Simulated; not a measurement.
# AsH3 + H3P: molecular dynamics, part 2 of 2

The plan is to follow the two partners and see whether they stay together, part or react. The start is relaxed first. Runs: 166 steps of 0.5 fs at constant energy (fourth-order Milne integrator), with velocities drawn for 100 K; 166 steps of 1 fs under a Langevin thermostat, set from 300 K to 75 K by a schedule; 166 steps of 0.5 fs at constant energy, with velocities drawn for 700 K. SMILES of the start: P.[AsH3].

RHF/def2-SVP.

## 10. Frames and traces

One step in 7; energies are changes from step 0:

| time (fs) | T (K) | potential energy change (meV/atom) | closest contact of the partners (Å) |
| --- | --- | --- | --- |
| 0.0 | 262 | 0.0 | 3.90 |
| 7.0 | 166 | 12.8 | 3.82 |
| 14.0 | 280 | 0.0 | 3.56 |
| 21.0 | 116 | 18.1 | 3.34 |
| 28.0 | 205 | 6.8 | 3.27 |
| 35.0 | 143 | 14.7 | 3.22 |
| 42.0 | 196 | 13.0 | 3.11 |
| 49.0 | 192 | 16.2 | 3.01 |
| 56.0 | 216 | 14.8 | 3.03 |
| 63.0 | 219 | 15.2 | 3.03 |
| 70.0 | 206 | 15.2 | 3.05 |
| 77.0 | 223 | 12.9 | 3.07 |
| 84.0 | 231 | 12.5 | 3.02 |
| 91.0 | 259 | 13.1 | 3.18 |
| 98.0 | 247 | 11.6 | 3.23 |
| 105.0 | 236 | 17.0 | 3.24 |
| 112.0 | 271 | 12.5 | 3.19 |
| 119.0 | 295 | 14.0 | 3.40 |
| 126.0 | 319 | 11.6 | 3.55 |
| 133.0 | 317 | 9.6 | 3.57 |
| 140.0 | 345 | 7.9 | 3.59 |
| 147.0 | 342 | 7.9 | 3.56 |
| 154.0 | 358 | 5.1 | 3.48 |
| 161.0 | 304 | 11.2 | 3.31 |
| 166.0 | 268 | 15.5 | 3.16 |

time (fs), T (K) and a bar:
```
      0.0        262 #######################
      7.0        166 ######
     14.0        280 ##########################
     22.0        133 
     29.0        211 ##############
     36.0        149 ###
     43.0        235 ##################
     51.0        183 #########
     58.0        289 ############################
     65.0        173 #######
     72.0        235 ##################
     79.0        163 #####
     87.0        244 ####################
     94.0        189 ##########
    101.0        258 ######################
    108.0        240 ###################
    115.0        300 ##############################
    123.0        271 #########################
    130.0        265 ########################
    137.0        240 ###################
    144.0        227 #################
    152.0        287 ############################
    159.0        257 ######################
    166.0        268 ########################
```

## 11. Snapshots as a file

Positions (Å) and forces (eV/Å):

```xyz
8
time_fs=21.0 T=116 dE=0.1445
P     0.360    0.239   -2.222    1.125   -0.493    1.031
H    -0.281    0.778   -3.303   -0.852    0.536   -0.665
H    -0.537    0.523   -1.165   -0.174    0.102   -0.440
H    -0.060   -1.084   -2.439   -0.102   -0.126    0.001
As   -0.201   -0.180    2.083   -0.439   -0.125    0.498
H    -1.473   -0.242    2.959    0.357    0.549   -0.562
H     0.527   -0.823    3.236    0.461    0.132   -0.120
H     0.258    1.270    2.324   -0.375   -0.575    0.257
8
time_fs=42.0 T=196 dE=0.1039
P     0.414    0.265   -2.216   -1.526   -0.408   -0.724
H    -0.741    0.766   -2.959    0.922   -0.071    0.357
H    -0.267    0.368   -0.985    0.157    0.036    0.045
H    -0.026   -1.091   -2.442    0.452    0.472    0.169
As   -0.222   -0.197    2.073    0.649   -0.792    0.017
H    -1.426    0.004    2.909   -0.513   -0.051    0.447
H     0.646   -0.830    3.169   -0.406    0.058   -0.279
H     0.306    1.149    2.368    0.265    0.756   -0.032
8
time_fs=62.0 T=228 dE=0.1148
P     0.452    0.274   -2.239    0.217    0.558    0.434
H    -0.830    0.664   -2.625   -0.369    0.069   -0.430
H     0.090    0.358   -0.866    0.319   -0.234   -0.271
H     0.249   -1.099   -2.401   -0.143   -0.361    0.092
As   -0.241   -0.245    2.078   -0.817    1.213    0.097
H    -1.417    0.131    3.036    0.817   -0.462   -0.368
H     0.680   -0.872    3.047    0.170   -0.364    0.677
H     0.413    1.134    2.256   -0.194   -0.418   -0.233
8
time_fs=83.0 T=212 dE=0.1053
P     0.492    0.265   -2.271    0.806    0.113   -0.247
H    -0.857    0.575   -2.506   -0.227   -0.255    0.227
H     0.523    0.405   -0.873   -0.227    0.169    0.028
H     0.435   -1.144   -2.226   -0.325   -0.002   -0.136
As   -0.264   -0.294    2.083    0.151   -1.087    0.062
H    -1.346    0.086    3.024   -0.438    0.494    0.184
H     0.441   -1.060    3.213    0.141    0.410   -0.492
H     0.523    0.981    2.105    0.119    0.158    0.375
8
time_fs=104.0 T=283 dE=0.0965
P     0.527    0.238   -2.344   -0.489   -1.498   -0.056
H    -0.917    0.231   -2.235    0.788    0.137    0.179
H     0.844    0.554   -1.028   -0.168    0.610    0.469
H     0.661   -1.169   -1.981   -0.114    0.766   -0.658
As   -0.276   -0.362    2.085   -0.296    0.658    0.209
H    -1.405    0.241    2.926    0.223   -0.108   -0.340
H     0.324   -1.021    3.281    0.269   -0.243    0.243
H     0.607    0.885    2.192   -0.213   -0.324   -0.046
8
time_fs=124.0 T=277 dE=0.1288
P     0.521    0.202   -2.388    0.397    0.672   -0.494
H    -0.722    0.035   -1.817   -0.838    0.254    0.335
H     1.100    0.974   -1.333   -0.157   -0.444   -0.154
H     0.898   -1.067   -1.980    0.605   -0.473    0.279
As   -0.291   -0.439    2.101    1.835   -0.041   -0.073
H    -1.421    0.297    2.675   -0.661    0.278    0.744
H     0.383   -1.016    3.374   -0.730    0.317   -0.428
H     0.642    0.799    2.138   -0.450   -0.562   -0.209
8
time_fs=145.0 T=277 dE=0.1316
P     0.498    0.171   -2.439   -0.958   -0.419    0.205
H    -0.564    0.054   -1.453    0.681   -0.107   -0.624
H     1.168    1.183   -1.734    0.424   -0.143    0.194
H     1.238   -1.000   -2.059   -0.146    0.676    0.191
As   -0.302   -0.529    2.107   -1.943   -0.109   -0.098
H    -1.492    0.261    2.765    0.794   -0.427   -0.657
H     0.187   -0.927    3.438    0.613   -0.132    0.648
H     0.554    0.646    1.881    0.535    0.660    0.140
8
time_fs=166.0 T=268 dE=0.1239
P     0.463    0.150   -2.499    0.395    0.864   -0.223
H    -0.174    0.052   -1.271   -0.427   -0.337    0.488
H     1.240    1.243   -2.025   -0.194    0.146   -0.391
H     1.505   -0.718   -2.194    0.227   -0.668    0.084
As   -0.309   -0.622    2.104    1.872    0.025    0.318
H    -1.442    0.153    2.570   -1.181    0.802    0.253
H     0.248   -0.719    3.549   -0.125   -0.078   -0.749
H     0.562    0.627    1.744   -0.565   -0.754    0.220
```

On run 2: The set-point goes from 300 to 75 K in 166 fs, and the last tenth of the run averages 280 K. Such a rate, of order 10^15 K/s, is far beyond any furnace or quench, and the atoms lag the set-point. The bonds all hold. The partners' closest contact goes from 3.90 to 3.16 Å; so short a run doesn't show whether they stay bound.

## 12. Run 3

166 steps of 0.5 fs at constant energy, with velocities drawn for 700 K, starting from the last frame of an earlier run, with new velocities.

The input, input.yaml:

```yaml
crystal:
  periodic: [false, false, false]
  atoms:
    - { symbol: P, position_ang: [0.462551, 0.149825, -2.499351] }
    - { symbol: H, position_ang: [-0.174067, 0.051885, -1.271413] }
    - { symbol: H, position_ang: [1.239921, 1.242963, -2.024781] }
    - { symbol: H, position_ang: [1.504608, -0.717765, -2.193604] }
    - { symbol: As, position_ang: [-0.309497, -0.621566, 2.104514] }
    - { symbol: H, position_ang: [-1.442532, 0.152849, 2.569603] }
    - { symbol: H, position_ang: [0.248497, -0.719032, 3.549419] }
    - { symbol: H, position_ang: [0.562306, 0.626608, 1.744366] }
basis:
  gaussian: { orbitals: def2-SVP }
hamiltonian:
  xc: hf
md:
  timestep: 0.5
  n_steps: 166
  ensemble: nve
  temperature: 700.0
  initial_velocities: maxwell_boltzmann
  seed: 8213
scf:
  lower_state_search: "off"
```

Run with:

```sh
> dft run input.yaml --threads 1 --pin off --max-ram 2048MiB --backend cpu --events-out ev --progress --plain --runs-dir out
```

What it wrote, shortened:

```text
Warning: RAYON_NUM_THREADS=1 ignored (pool sized by the plan → 1); use --threads N
[...]
Functional definition: HF
[...]
841 factors; integrals over basis functions are off by at most 2.3e-4 eV
[...]
mean field -70151.21000082 eV, -2578.0094173320 hartree, gradient 2.1e-6 eV, S^2 0.000000; 0 other end points of the search recorded, 0 dependent functions left out
[...]
reference -70151.21000082 eV, -2578.0094173320 hartree; 27, 27 occupied and 53, 53 virtual orbitals, 841 factors
md step     0: t =     0.00 fs  T =   700.0 K  F+E_penalty+E_count = -70151.21000082 eV  E_kin = 0.542892 eV  conserved = -70150.66710882 eV  (16 SCF iters)
[...]
md step    20: t =    10.00 fs  T =   496.6 K  F+E_penalty+E_count = -70151.05090648 eV  E_kin = 0.385142 eV  conserved = -70150.66576424 eV  (19 SCF iters)
[...]
md step    40: t =    20.00 fs  T =   423.3 K  F+E_penalty+E_count = -70150.99451871 eV  E_kin = 0.328314 eV  conserved = -70150.66620440 eV  (20 SCF iters)
[...]
md step    60: t =    30.00 fs  T =   613.7 K  F+E_penalty+E_count = -70151.14227675 eV  E_kin = 0.475932 eV  conserved = -70150.66634462 eV  (20 SCF iters)
[...]
md step    80: t =    40.00 fs  T =   609.0 K  F+E_penalty+E_count = -70151.13941171 eV  E_kin = 0.472289 eV  conserved = -70150.66712302 eV  (20 SCF iters)
md step    81: t =    40.50 fs  T =   605.7 K  F+E_penalty+E_count = -70151.13645176 eV  E_kin = 0.469726 eV  conserved = -70150.66672540 eV  (20 SCF iters)
md step    82: t =    41.00 fs  T =   594.2 K  F+E_penalty+E_count = -70151.12705709 eV  E_kin = 0.460866 eV  conserved = -70150.66619082 eV  (20 SCF iters)
```

## 13. The output, continued: dynamics from the last frame of an earlier run

Output, continued, shortened:

```text
md step    83: t =    41.50 fs  T =   585.0 K  F+E_penalty+E_count = -70151.11942274 eV  E_kin = 0.453711 eV  conserved = -70150.66571179 eV  (20 SCF iters)
[...]
md step   104: t =    52.00 fs  T =   497.0 K  F+E_penalty+E_count = -70151.05249223 eV  E_kin = 0.385487 eV  conserved = -70150.66700507 eV  (19 SCF iters)
[...]
md step   125: t =    62.50 fs  T =   495.5 K  F+E_penalty+E_count = -70151.04995902 eV  E_kin = 0.384316 eV  conserved = -70150.66564349 eV  (20 SCF iters)
[...]
md step   146: t =    73.00 fs  T =   692.7 K  F+E_penalty+E_count = -70151.20430950 eV  E_kin = 0.537258 eV  conserved = -70150.66705157 eV  (20 SCF iters)
[...]
md step   165: t =    82.50 fs  T =   448.6 K  F+E_penalty+E_count = -70151.01386512 eV  E_kin = 0.347909 eV  conserved = -70150.66595565 eV  (20 SCF iters)
[...]
Total energy: -70151.03800333 eV, -2578.0030965409 hartree
Atom 0 at     0.539408     0.223122    -2.713897 Å, force     2.833928     0.549866     0.299898 eV/Å
Atom 1 at    -0.799280     0.290758    -2.813958 Å, force    -1.817602     0.032116     0.436723 eV/Å
Atom 2 at     0.803647     1.555069    -2.157514 Å, force    -0.419471    -1.130443    -0.275797 eV/Å
Atom 3 at     0.762958    -0.552172    -1.517022 Å, force    -0.589947     0.556121    -0.498671 eV/Å
Atom 4 at    -0.327571    -0.648773     2.249483 Å, force     0.114013    -0.881420    -0.672644 eV/Å
Atom 5 at    -0.990573     0.076675     1.139881 Å, force    -0.679525     0.800364    -0.017719 eV/Å
Atom 6 at     0.745732     0.358137     2.457624 Å, force     0.323364     0.415220     0.047272 eV/Å
Atom 7 at     0.398010    -1.320984     1.082034 Å, force     0.235241    -0.341824     0.680938 eV/Å
Dipole moment:    -0.086513     0.109825     0.116111 e Å
Checks for a lower state left out: stability, starts, cluster_reference, orbital_swaps, neighbouring_geometries, increment
```

Run time: 4.4 min. Hardware: 1 thread of Arm Neoverse N1, shared host; peak memory 0.13 GiB.

## 14. Frames and traces

One step in 7; energies are changes from step 0:

```csv
time (fs),T (K),potential energy change (meV/atom),total energy change (meV/atom),closest contact of the partners (Å)
0.0,700,0.0,0.00,3.16
3.5,445,24.8,0.15,3.11
7.0,399,29.3,0.13,2.98
10.5,554,14.3,0.13,2.95
14.0,739,-3.7,0.03,3.03
17.5,567,13.0,0.07,3.07
21.0,348,34.3,0.18,3.05
24.5,570,12.7,0.05,3.04
28.0,601,9.7,0.17,3.04
31.5,663,3.6,-0.01,2.97
35.0,354,33.8,0.20,2.87
38.5,517,17.8,0.04,2.80
42.0,587,11.1,0.20,2.71
45.5,731,-3.0,-0.02,2.72
49.0,357,33.5,0.23,2.77
52.5,524,17.0,-0.02,2.70
56.0,473,22.2,0.20,2.53
59.5,707,-0.7,-0.01,2.49
63.0,478,21.7,0.18,2.61
66.5,460,23.3,0.07,2.68
70.0,515,18.1,0.11,2.66
73.5,679,2.1,0.02,2.70
77.0,540,15.7,0.14,2.79
80.5,469,22.6,0.13,2.77
83.0,479,21.5,0.08,2.73
```

time (fs), T (K) and a bar:
```
      0.0        700 ##############################
      3.5        445 ##########
      7.0        399 #######
     11.0        615 #######################
     14.5        703 ##############################
     18.0        554 ###################
     21.5        325 #
     25.5        681 ############################
     29.0        575 ####################
     32.5        618 ########################
     36.0        309 
     39.5        596 ######################
     43.5        677 ############################
     47.0        583 #####################
     50.5        372 #####
     54.0        500 ###############
     57.5        613 #######################
     61.5        565 ###################
     65.0        488 ##############
     68.5        415 ########
     72.0        676 ############################
     76.0        539 ##################
     79.5        537 #################
     83.0        479 #############
```

## 15. Snapshots as a file

Extended XYZ, with forces in eV/Å:

```xyz
8
time_fs=10.5 T=554 dE=0.1146
P     0.476    0.163   -2.529   -1.812   -0.936    1.147
H    -0.326    0.030   -1.274    0.556    0.292   -1.459
H     1.146    1.266   -2.088    0.646    1.072    0.334
H     1.398   -0.741   -2.017    0.604   -0.425   -0.070
As   -0.311   -0.627    2.120   -0.137   -0.624   -0.408
H    -1.494    0.206    2.531    0.006    0.484   -0.535
H     0.241   -0.433    3.462    0.638   -0.173    0.935
H     0.650    0.358    1.487   -0.501    0.311    0.056
8
time_fs=21.0 T=348 dE=0.2746
P     0.490    0.170   -2.544   -1.655   -0.920   -0.298
H    -0.625    0.123   -1.557    1.527    0.020   -0.734
H     1.089    1.358   -2.182    0.393    0.470    0.623
H     1.406   -0.783   -2.021   -0.272    0.431    0.375
As   -0.312   -0.638    2.141   -1.508    0.718   -0.621
H    -1.397    0.531    2.079    0.593   -1.196    0.835
H     0.412   -0.333    3.414   -0.120    0.444    0.267
H     0.431    0.316    1.294    1.041    0.033   -0.447
8
time_fs=31.0 T=659 dE=0.0320
P     0.491    0.174   -2.583    1.785    0.542    1.126
H    -0.555    0.199   -1.675   -0.642   -0.124    0.329
H     1.094    1.370   -1.984   -0.489   -0.632   -0.759
H     1.344   -0.642   -1.723   -0.654    0.214   -0.741
As   -0.317   -0.642    2.154    0.962    0.786    0.795
H    -1.332    0.474    2.199   -0.054    0.017   -0.362
H     0.425    0.017    3.377   -0.353   -0.677   -0.845
H     0.635   -0.014    1.110   -0.555   -0.127    0.457
8
time_fs=41.5 T=585 dE=0.0906
P     0.505    0.184   -2.607    1.832    0.714   -0.303
H    -0.614    0.193   -1.867   -1.857    0.189    0.824
H     1.004    1.458   -2.074   -0.286   -1.039   -0.353
H     1.132   -0.655   -1.651    0.316    0.137   -0.221
As   -0.319   -0.643    2.172    1.346   -1.332    0.303
H    -1.314    0.400    2.036   -0.766    1.134   -0.620
H     0.471    0.133    3.198    0.077   -0.083   -0.006
H     0.656   -0.364    1.014   -0.661    0.280    0.377
8
time_fs=52.0 T=497 dE=0.1575
P     0.516    0.193   -2.624   -0.338    0.356   -1.787
H    -0.828    0.270   -2.191    0.258   -0.163    0.431
H     0.946    1.438   -2.159    0.057    0.190    0.347
H     1.120   -0.617   -1.694    0.030   -0.381    0.959
As   -0.320   -0.648    2.195   -1.369    0.001   -1.395
H    -1.193    0.470    1.553    0.075   -0.358    1.059
H     0.559    0.183    3.011    0.521    0.884    0.578
H     0.450   -0.433    0.936    0.766   -0.528   -0.192
8
time_fs=62.0 T=525 dE=0.1368
P     0.531    0.203   -2.665   -2.121   -0.950    0.434
H    -0.907    0.265   -2.203    1.621   -0.009   -0.743
H     0.866    1.374   -2.061    0.304    1.433    0.302
H     0.898   -0.489   -1.499    0.205   -0.466   -0.049
As   -0.323   -0.651    2.208   -0.223    1.640    0.275
H    -1.204    0.535    1.649    0.594   -1.128    0.016
H     0.597    0.419    2.841   -0.205   -0.696   -0.078
H     0.586   -0.861    1.024   -0.173    0.176   -0.156
8
time_fs=72.5 T=692 dE=0.0063
P     0.541    0.212   -2.691   -1.188   -0.174    0.782
H    -0.904    0.298   -2.453    1.016   -0.095   -0.331
H     0.786    1.490   -2.125    0.116   -0.179    0.044
H     0.760   -0.554   -1.488    0.062    0.458   -0.542
As   -0.325   -0.648    2.225    1.339   -0.660    1.102
H    -1.196    0.267    1.487   -0.261    0.661   -0.793
H     0.708    0.403    2.736   -0.643   -0.544   -0.502
H     0.550   -1.222    1.100   -0.441    0.532    0.241
8
time_fs=83.0 T=479 dE=0.1720
P     0.539    0.223   -2.714    2.834    0.550    0.300
H    -0.799    0.291   -2.814   -1.818    0.032    0.437
H     0.804    1.555   -2.158   -0.419   -1.130   -0.276
H     0.763   -0.552   -1.517   -0.590    0.556   -0.499
As   -0.328   -0.649    2.249    0.114   -0.881   -0.673
H    -0.991    0.077    1.140   -0.679    0.800   -0.018
H     0.746    0.358    2.458    0.323    0.415    0.047
H     0.398   -1.321    1.082    0.235   -0.342    0.681
```

Reading of run 3. The temperature starts at 700 K and averages 541 K in the second half, where it ranges from 340 to 745 K. The total energy strays from its start by at most 0.25 meV/atom, 0.5 % of the mean kinetic energy, which is good for a step of 0.5 fs. The bonding pattern survives the run. The partners' closest contact goes from 3.16 to 2.73 Å; so short a run doesn't show whether they stay bound.

## 16. Summary of results

The summary covers parts 1 to 2.

| quantity | value |
| --- | --- |
| relaxation of the start | 20 moves, 0.244 eV lower |
| run 1: length | 166 steps of 0.5 fs |
| run 1: temperature, first and last step | 100 and 37 K |
| run 1: temperature, second half | mean 59 K, from 33 to 77 K |
| run 1: potential energy, second half | +4 meV/atom from this run's first step |
| run 1: largest change of the total energy | 0.00 meV/atom |
| run 1: bonds formed or broken | 0 |
| run 2: length | 166 steps of 1 fs |
| run 2: temperature, first and last step | 262 and 268 K |
| run 2: temperature, second half | mean 273 K, from 184 to 358 K |
| run 2: potential energy, second half | +14 meV/atom from this run's first step |
| run 2: bonds formed or broken | 0 |
| run 3: length | 166 steps of 0.5 fs |
| run 3: temperature, first and last step | 700 and 479 K |
| run 3: temperature, second half | mean 541 K, from 340 to 745 K |
| run 3: potential energy, second half | +15 meV/atom from this run's first step |
| run 3: largest change of the total energy | 0.25 meV/atom |
| run 3: bonds formed or broken | 0 |

What this shows: Mean temperatures of the second halves: 59 K, 273 K, 541 K. No bond formed or broke in any run. In the last run: the partners' closest contact goes from 3.16 to 2.73 Å; so short a run doesn't show whether they stay bound. 83 fs on 8 atoms is far too short and small for converged averages. The nuclei move classically, without zero-point motion, which matters most for hydrogen.
